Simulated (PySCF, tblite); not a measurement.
**C3H5F3SeSi: geometry, infrared bands and NMR shifts**

Aim: predict the infrared bands and NMR shifts of C3H5F3SeSi (`C[Se][SiH2]C(F)=C(F)F`).

The runs use tblite 0.8.0 and PySCF 2.14.0, with density-fitted response routines of our own; the level of theory stands in each step. All values are computed, except where a source is named. Atoms are numbered from 0 throughout.

### 1 Starting geometry

13 atoms, charge 0, multiplicity 1; geometry from: force field or distance geometry start.

Bonds of the start (Å): C0–Se1 1.97, Se1–Si2 2.27, Si2–C3 1.84, C3–F4 1.36, C3–C5 1.32, C5–F6 1.34, C5–F7 1.36, C0–H8 1.10, C0–H9 1.12, C0–H10 1.12, Si2–H11 1.47, Si2–H12 1.47.

### 2 Geometry optimisation with GFN2-xTB

Job settings and geometry (Å):

```
{"job": {"kind": "relax", "xc": "GFN2-xTB", "basis": "xTB"}, "charge": 0, "multiplicity": 1}
C      2.802700    -0.698800     0.006000
Se     0.906400    -1.214300    -0.150900
Si    -0.243500     0.719100     0.132900
C     -1.976500     0.639900    -0.480800
F     -2.642600     1.822800    -0.618800
C     -2.624400    -0.475700    -0.768500
F     -2.127800    -1.717000    -0.679600
F     -3.909600    -0.344300    -1.202100
H      3.389700    -0.998500    -0.872400
H      3.235300    -1.079400     0.968700
H      2.879700     0.414200     0.070100
H     -0.140700     1.182800     1.519800
H      0.446900     1.749500    -0.664500
```

On the command line:

```bash
$ OMP_NUM_THREADS=1 python probes_run.py task.json out
```

This one command runs all jobs of the session in turn.

The program printed:

```text
step      E/eV     max force
  0    -763.12600    1.967
  1    -763.27101    0.983
  2    -763.35113    0.859
  3    -763.39309    0.646
  4    -763.41741    0.377
  5    -763.42548    0.355
  6    -763.43135    0.285
  7    -763.43753    0.191
  8    -763.44241    0.141
  9    -763.44587    0.148
 10    -763.44854    0.146
 11    -763.45075    0.161
 12    -763.45237    0.105
 13    -763.45365    0.117
 14    -763.45517    0.148
 15    -763.45737    0.146
 16    -763.45984    0.163
 17    -763.46164    0.132
 18    -763.46268    0.085
 19    -763.46359    0.117
 20    -763.46491    0.132
 21    -763.46657    0.115
 22    -763.46799    0.086
 23    -763.46888    0.072
 24    -763.46951    0.071
 25    -763.47009    0.081
 26    -763.47058    0.069
 27    -763.47093    0.048
 28    -763.47120    0.046
 29    -763.47152    0.066
 30    -763.47190    0.078
 31    -763.47228    0.058
 32    -763.47254    0.047
 33    -763.47272    0.043
 34    -763.47294    0.063
 35    -763.47330    0.082
 36    -763.47390    0.083
 37    -763.47478    0.101
 38    -763.47586    0.106
 39    -763.47694    0.096
 40    -763.47823    0.117
 41    -763.47969    0.116
 42    -763.48080    0.068
 43    -763.48151    0.074
 44    -763.48215    0.073
 45    -763.48308    0.104
 46    -763.48448    0.125
 47    -763.48614    0.122
 48    -763.47551    0.492
 49    -763.48737    0.072
 50    -763.48791    0.062
 51    -763.48914    0.102
 52    -763.48963    0.077
 53    -763.49125    0.072
 54    -763.49215    0.064
 55    -763.49303    0.073
 56    -763.49395    0.080
 57    -763.49537    0.104
 58    -763.49687    0.122
 59    -763.49847    0.126
 60    -763.49994    0.113
 61    -763.50123    0.120
 62    -763.50173    0.180
 63    -763.50312    0.083
 64    -763.50393    0.065
 65    -763.50535    0.064
 66    -763.50596    0.071
 67    -763.50674    0.066
 68    -763.50751    0.068
 69    -763.50849    0.101
 70    -763.50932    0.089
 71    -763.50999    0.075
 72    -763.51040    0.048
 73    -763.51071    0.050
 74    -763.51126    0.083
 75    -763.51206    0.092
 76    -763.51284    0.074
 77    -763.51330    0.076
 78    -763.51359    0.068
 79    -763.51387    0.058
 80    -763.51423    0.060
 81    -763.51467    0.052
 82    -763.51507    0.058
 83    -763.51535    0.057
 84    -763.51585    0.086
 85    -763.51645    0.108
 86    -763.51720    0.109
 87    -763.51779    0.068
 88    -763.51810    0.042
 89    -763.51824    0.034
 90    -763.51834    0.041
 91    -763.51849    0.048
 92    -763.51873    0.050
 93    -763.51899    0.038
 94    -763.51915    0.023
 95    -763.51923    0.022
 96    -763.51930    0.023
 97    -763.51943    0.036
 98    -763.51963    0.048
 99    -763.51988    0.049
100    -763.52015    0.041
101    -763.52044    0.041
102    -763.52072    0.037
103    -763.52093    0.035
104    -763.52106    0.022
105    -763.52110    0.011
106    -763.52111    0.009
```

Hardware: 1 thread of Arm Neoverse N1, shared host.

The steps of the relaxation: (not every step is listed)

```csv
step,energy from step 0 (eV),largest force (eV/Å)
0,0.0000,1.9673
1,-0.1450,0.9830
2,-0.2251,0.8594
3,-0.2671,0.6457
4,-0.2914,0.3768
5,-0.2995,0.3548
6,-0.3053,0.2850
7,-0.3115,0.1913
8,-0.3164,0.1413
17,-0.3356,0.1320
26,-0.3446,0.0688
35,-0.3473,0.0824
44,-0.3562,0.0734
53,-0.3653,0.0720
62,-0.3757,0.1800
71,-0.3840,0.0755
80,-0.3882,0.0605
89,-0.3922,0.0345
98,-0.3936,0.0484
101,-0.3944,0.0406
102,-0.3947,0.0367
103,-0.3949,0.0354
104,-0.3951,0.0224
105,-0.3951,0.0111
106,-0.3951,0.0094
```

Distances of close pairs at the start and the end, largest changes first:

```csv
bond,before (Å),after (Å),change (Å)
Si2–C3,1.840,1.892,+0.052
C5–F7,1.363,1.325,-0.038
C0–H9,1.122,1.086,-0.036
C0–H10,1.118,1.086,-0.032
C3–F4,1.365,1.348,-0.016
Se1–Si2,2.267,2.253,-0.014
C0–Se1,1.971,1.959,-0.013
C0–H8,1.098,1.086,-0.012
```

The next job starts from the end point, and lists it.

### 3 Harmonic vibrations with GFN2-xTB

Job settings and geometry (Å):

```
{"job": {"kind": "ir", "xc": "GFN2-xTB", "basis": "xTB"}, "charge": 0, "multiplicity": 1}
C      2.698814    -0.647126     0.013834
Se     0.884922    -1.171851    -0.506100
Si    -0.098378     0.768509     0.080016
C     -1.940179     0.613116    -0.326284
F     -2.667354     1.717128    -0.060646
C     -2.569691    -0.435026    -0.832945
F     -1.946185    -1.571448    -1.126848
F     -3.859290    -0.534599    -1.121179
H      3.352559    -1.491860    -0.181854
H      2.715283    -0.404825     1.071919
H      3.012975     0.207888    -0.576818
H     -0.000576     1.044430     1.516014
H      0.412713     1.906148    -0.689330
```

The program printed:

```text
mode    cm-1     km/mol
  1      31.4      2.36
  2      51.6      1.71
  3      82.8      0.08
  4     128.3      0.43
  5     134.6      0.22
  6     136.6      4.91
  7     165.0      0.94
  8     237.2      1.97
  9     320.8     12.95
 10     379.5     31.94
 11     437.9     22.94
 12     454.5     30.23
 13     460.2      0.94
 14     487.9     28.34
 15     556.7     23.69
 16     566.5      8.29
 17     629.4     16.36
 18     678.9    490.58
 19     776.7    248.87
 20     883.7      5.56
 21     884.8     18.28
 22    1014.7     99.76
 23    1160.7    163.60
 24    1181.8    243.71
 25    1293.5      5.95
 26    1436.6      4.89
 27    1442.1      8.92
 28    1732.5    256.30
 29    2232.5    288.02
 30    2247.9    147.80
 31    3022.4      6.50
 32    3032.0     12.32
 33    3039.4      3.94
```

Hardware: 1 thread of Arm Neoverse N1, shared host.

Which atoms move in the most intense modes:

```csv
cm⁻¹,km/mol,atoms
679,490.6,"H11 36 %, H12 36 %, Si2 16 %"
777,248.9,"H12 48 %, H11 48 %"
1015,99.8,"C3 39 %, F7 27 %, C5 17 %, F6 11 %"
1161,163.6,"C3 65 %, F4 26 %"
1182,243.7,"C5 70 %, F6 14 %"
1732,256.3,"C5 55 %, C3 42 %"
2232,288.0,"H11 52 %, H12 43 %"
2248,147.8,"H12 53 %, H11 44 %"
```

### 4 Shielding tensors: PBE0/pcSseg-1

The job, as its differences from that of step 3:

```diff
@@ -1,2 +1,2 @@
-{"job": {"kind": "ir", "xc": "GFN2-xTB", "basis": "xTB"}, "charge": 0, "multiplicity": 1}
+{"job": {"kind": "nmr", "xc": "PBE0", "basis": "pcSseg-1"}, "charge": 0, "multiplicity": 1}
 C      2.698814    -0.647126     0.013834
```

Method: GIAO PBE0/pcSseg-1 NMR shielding, non-relativistic, gas phase.

The program printed:

```text
coarse grid: 57544 points
cycle   1  E = -3106.6449299610  dE =  2.310e-02  |g| = 9.712e-01  |ddm| = 3.480e+00
cycle   2  E = -3106.5350506217  dE =  1.099e-01  |g| = 1.172e+00  |ddm| = 1.161e+00
cycle   3  E = -3106.7385761961  dE = -2.035e-01  |g| = 2.299e-01  |ddm| = 8.500e-01
cycle   4  E = -3106.7468838268  dE = -8.308e-03  |g| = 5.460e-02  |ddm| = 1.890e-01
cycle   5  E = -3106.7472752038  dE = -3.914e-04  |g| = 2.438e-02  |ddm| = 5.937e-02
cycle   6  E = -3106.7473750766  dE = -9.987e-05  |g| = 3.714e-03  |ddm| = 1.831e-02
cycle   7  E = -3106.7473770344  dE = -1.958e-06  |g| = 1.810e-03  |ddm| = 3.797e-03
final grid: 120296 points
cycle   8  E = -3106.7473474914  dE =  1.087e-06  |g| = 2.885e-03  |ddm| = 3.303e-03
cycle   9  E = -3106.7473442033  dE =  3.288e-06  |g| = 4.743e-03  |ddm| = 5.345e-03
cycle  10  E = -3106.7473493015  dE = -5.098e-06  |g| = 3.315e-04  |ddm| = 3.492e-03
cycle  11  E = -3106.7473493215  dE = -2.007e-08  |g| = 3.031e-05  |ddm| = 2.650e-04
cycle  12  E = -3106.7473493217  dE = -1.742e-10  |g| = 6.406e-06  |ddm| = 3.361e-05
converged SCF energy = -3106.7473493217

GIAO shielding tensors (ppm)
atom      isotropic    diamagn.    paramagn.     s11        s22        s33       span
  0 C      179.067     247.837     -68.770    169.578    172.779    194.845     25.267
  1 Se    2136.064    3002.780    -866.716   1886.045   1892.407   2629.741    743.695
  2 Si     388.919     880.421    -491.502    342.084    379.176    445.497    103.413
  3 C       54.329     258.423    -204.094     14.851     64.960     83.176     68.325
  4 F      386.516     467.325     -80.809    302.355    384.683    472.509    170.154
  5 C       12.528     249.316    -236.788    -67.287     49.972     54.900    122.187
  6 F      287.375     476.445    -189.070    247.008    282.272    332.845     85.838
  7 F      249.919     467.706    -217.786    194.519    277.359    277.881     83.362
  8 H       29.886      28.154       1.733     23.399     26.667     39.593     16.194
  9 H       29.787      29.424       0.363     22.988     27.353     39.020     16.032
 10 H       29.768      29.103       0.666     22.985     27.306     39.014     16.030
 11 H       26.371      29.248      -2.877     22.451     24.439     32.224      9.773
 12 H       26.378      29.068      -2.690     22.460     24.486     32.189      9.729
```

It took 55 s on 1 thread of Arm Neoverse N1, shared host; peak memory 0.8 GiB.

The references, computed at this level on geometries of the same kind, shield at (ppm): 1H TMS 31.72, 13C TMS 186.9, 29Si TMS 349.2, 19F CFCl3 170.9, 77Se Me2Se 1758. Their shielding less the atom's gives the shift. The references are single molecules in the gas phase, so shifts against H2O, NH3, PH3, H3PO4 or CFCl3 are not on the usual liquid scales and can be off by tens of ppm. Atoms listed in one row are averaged.

```csv
atoms,environment,σ (ppm),δ (ppm)
C5,fully substituted alkene carbon,12.5,174.4
C3,fully substituted alkene carbon,54.3,132.6
C0,methyl carbon bonded to Se,179.1,7.9
"H11, H12","hydrogen on a silicon bonded to C, Se",26.37,5.34
"H8, H9, H10",hydrogen on a methyl carbon bonded to Se,29.81,1.90
Se1,"selenium bonded to C, Si",2136,-378
Si2,"silicon bonded to C, Se, 2 H",388.9,-39.8
F7,vinylic fluorine,249.9,-79.0
F6,vinylic fluorine,287.4,-116.4
F4,vinylic fluorine,386.5,-215.6
```

The run also stored atomic charges by several schemes (e):

```csv
atoms,Mulliken,IAO,Hirshfeld,ESP fit
C0,-0.35,-0.54,-0.13,-0.49
Se1,-0.36,-0.07,-0.04,-0.13
Si2,0.67,0.63,0.28,0.06
C3,-0.14,-0.09,-0.06,-0.09
F4,-0.27,-0.26,-0.08,-0.10
C5,0.57,0.52,0.15,0.37
F6,-0.24,-0.24,-0.05,-0.12
F7,-0.23,-0.23,-0.06,-0.13
```

Mayer bond orders: C0–Se1 1.02, Se1–Si2 1.00, Si2–C3 0.86, C3–F4 0.91, C3–C5 1.71, C5–F6 1.00, C5–F7 1.04.

### 5 Results

| quantity | value |
| --- | --- |
| strongest single infrared mode (GFN2-xTB) | 679 cm⁻¹, 491 km/mol |
| zero-point energy (GFN2-xTB) | 44.8 kcal/mol |
| 13C shifts against TMS (PBE0/pcSseg-1) | 174.4, 132.6, 7.9 ppm |
| 1H shifts against TMS (PBE0/pcSseg-1, means over atoms taken as alike) | 5.34, 1.90 ppm |
| 77Se shifts against Me2Se (PBE0/pcSseg-1) | -378 ppm |
| 29Si shifts against TMS (PBE0/pcSseg-1) | -39.8 ppm |
| 19F shifts against CFCl3 (PBE0/pcSseg-1) | -79.0, -116.4, -215.6 ppm |

**Reading.** Over 106 steps the energy fell by 0.395 eV; of the close pairs, Si2–C3 changed most, 1.840 to 1.892 Å. No mode is imaginary among the 33: a minimum at this level. The strongest single mode, at 679 cm⁻¹, moves mainly H11 and H12. GFN2-xTB is a fitted tight-binding method: band positions and strengths are rough. Its intensities can rank the bands wrongly. At PBE0/pcSseg-1: The largest span, 744 ppm, is at Se1, where the paramagnetic term is -867 ppm. Spin-orbit coupling is left out, which matters for shieldings and couplings at and beside the heavy atoms.
